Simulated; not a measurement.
# Fm²⁺ in [Hg] 5f12 6p5 7p1: an all-electron calculation

Aim: the levels, the sizes of the orbitals and the parts of the energy of the fermium ion Fm2+.

The numbers are computed with a radial shooting solver on a logarithmic mesh, Libxc functionals (Dirac Kohn-Sham, AM05, spin-unpolarised, spherical densities, finite nucleus; open shells are shared between the two j in proportion to 2j + 1), except any that are marked as measured or tabulated.

## Step 1: The system

* element: fermium (Z = 100)
* charge: +2
* electrons: 98
* configuration: [Hg] 5f12 6p5 7p1
* nuclear rms radius: 5.8852 fm

Outer shells as boxes (Hund's rule):

Fm²⁺
```
[Hg] core
5f [↑↓][↑↓][↑↓][↑↓][↑↓][↑ ][↑ ]
6p [↑↓][↑↓][↑ ]
7p [↑ ][  ][  ]
```

In the logs a row gives level, spin channel, occupation and eigenvalue; Etot, Ekin, Encl (electron-nucleus), Eh (Hartree) and Exc are energies, all in hartree; err is the last residual, it the number of iterations.

## Step 2: The calculation

Settings of this run:

```text
Z 100
configuration [Hg] 5f12 6p5 7p1
relativity Dirac
functional am05,am05
spin unpolarised
j_filling average
nucleus finite rms 5.8852 fm
c 137.035999084
```

Log:

```text
1s1/2   1   2.0000       -5220.72944848
2s1/2   1   2.0000       -1008.04967898
2p1/2   1   2.0000        -976.62573816
2p3/2   1   4.0000        -762.03197601
3s1/2   1   2.0000        -261.54391639
3p1/2   1   2.0000        -246.79403702
3p3/2   1   4.0000        -196.28276877
3d3/2   1   4.0000        -172.96163006
3d5/2   1   6.0000        -163.24674417
4s1/2   1   2.0000         -70.21278728
4p1/2   1   2.0000         -63.32164095
4p3/2   1   4.0000         -49.60161207
4d3/2   1   4.0000         -38.68580263
4d5/2   1   6.0000         -36.24873366
4f5/2   1   6.0000         -21.84895919
4f7/2   1   8.0000         -21.17190349
5s1/2   1   2.0000         -16.68752730
5p1/2   1   2.0000         -13.82893520
5p3/2   1   4.0000         -10.26041655
5d3/2   1   4.0000          -6.07116101
5d5/2   1   6.0000          -5.54416840
5f5/2   1   5.1429          -0.98106527
5f7/2   1   6.8571          -0.90690985
6s1/2   1   2.0000          -2.95454790
6p1/2   1   1.6667          -2.09635652
6p3/2   1   3.3333          -1.53141610
7p1/2   1   0.3333          -0.50095002
7p3/2   1   0.6667          -0.43011205
Etot -34863.284075486416
Ekin 44852.84450307674
Encl -91956.36691826061
Eh 12784.395395145353
Exc -544.157055447896
err 9.163957493553647e-09
it 16
```

## Step 3: Shells

Radial moments (bohr):

```csv
level,occupation,energy (eV),<r>,outermost maximum (interpolated),90 % within,nodes
1s1/2,2,-142063,0.01201,0.00693,0.0225,0
2s1/2,2,-27430,0.04951,0.0426,0.0789,1
2p1/2,2,-26575,0.03952,0.0295,0.0677,0
2p3/2,4,-20736,0.05090,0.0396,0.0828,0
3s1/2,2,-7117.0,0.1295,0.121,0.192,2
3p1/2,2,-6715.6,0.1209,0.111,0.184,1
3p3/2,4,-5341.1,0.1412,0.131,0.212,1
3d3/2,4,-4706.5,0.1211,0.0998,0.188,0
3d5/2,6,-4442.2,0.1270,0.105,0.196,0
4s1/2,2,-1910.6,0.2793,0.268,0.400,3
4p1/2,2,-1723.1,0.2761,0.263,0.401,2
4p3/2,4,-1349.7,0.3150,0.300,0.454,2
4d3/2,4,-1052.7,0.3085,0.287,0.456,1
4d5/2,6,-986.38,0.3197,0.297,0.472,1
4f5/2,6,-594.54,0.3023,0.247,0.464,0
4f7/2,8,-576.12,0.3076,0.252,0.472,0
5s1/2,2,-454.09,0.5674,0.544,0.800,4
5p1/2,2,-376.30,0.5840,0.555,0.830,3
5p3/2,4,-279.20,0.6660,0.629,0.947,3
5d3/2,4,-165.20,0.7283,0.666,1.06,2
5d5/2,6,-150.86,0.7565,0.689,1.10,2
6s1/2,2,-80.397,1.249,1.14,1.77,5
6p1/2,1.66667,-57.045,1.382,1.23,1.99,4
6p3/2,3.33333,-41.672,1.638,1.45,2.36,4
5f5/2,5.14286,-26.696,1.069,0.818,1.71,1
5f7/2,6.85714,-24.678,1.105,0.836,1.77,1
7p1/2,0.333333,-13.632,3.675,3.31,5.25,5
7p3/2,0.666667,-11.704,4.196,3.85,5.94,5
```

The radial density on a logarithmic grid:

```
r (bohr)  4πr²ρ (e/bohr)
0.000691           23.15
 0.00113           41.93
 0.00183           71.42
 0.00296           110.2
 0.00483           148.8
 0.00780           163.4
  0.0127           146.8
  0.0205           150.2
  0.0334           194.8
  0.0545           170.3
  0.0881           184.1
   0.143           155.5
   0.232           142.7
   0.378           82.12
   0.610           51.02
   0.994           26.43
    1.62           8.730
    2.62           1.105
    4.26          0.3150
    6.89         0.03285
```

Radial Coulomb (F) and exchange (G) integrals, eV:

| integral | shells | value |
| --- | --- | --- |
| F0 | 7p3/2, 7p3/2 | 5.834 |
| F2 | 7p3/2, 7p3/2 | 3.253 |
| F0 | 7p3/2, 7p1/2 | 6.187 |
| F2 | 7p3/2, 7p1/2 | 3.355 |
| G0 | 7p3/2, 7p1/2 | 5.639 |
| G2 | 7p3/2, 7p1/2 | 3.189 |
| F0 | 7p3/2, 5f7/2 | 7.509 |
| F2 | 7p3/2, 5f7/2 | 1.268 |
| G2 | 7p3/2, 5f7/2 | 0.342 |
| G4 | 7p3/2, 5f7/2 | 0.306 |

X-ray form factor f at sin θ/λ (1/Å): 0.05: 96.84, 0.15: 89.92, 0.25: 80.77, 0.4: 67.54, 0.6: 54.65, 1: 39.25, 1.5: 27.99.

## Step 4: What came out

```
                        quantity                   value
                    total energy     -34863.2841 hartree
exchange-correlation share of it                  1.56 %
                            −T/E                  1.2865
          highest occupied level       7p3/2, -11.704 eV
    most extended occupied level  7p3/2, <r> = 4.20 bohr
 radius at density 0.001 e/bohr³               4.58 bohr
    maxima of the radial density                       4
```

What this shows: 7 principal shells are occupied and 4 maxima appear in the radial density; where shells overlap, one shows as a shoulder or not at all. −T/E is 1.287: with relativity the kinetic term as defined here no longer equals −E. This is not the tabulated ground configuration, so its levels and sizes aren't those of the ground state, and no measured value stands beside it.

Run time: the run behind this took 0.21 s (wall time) on one thread (processor not recorded).
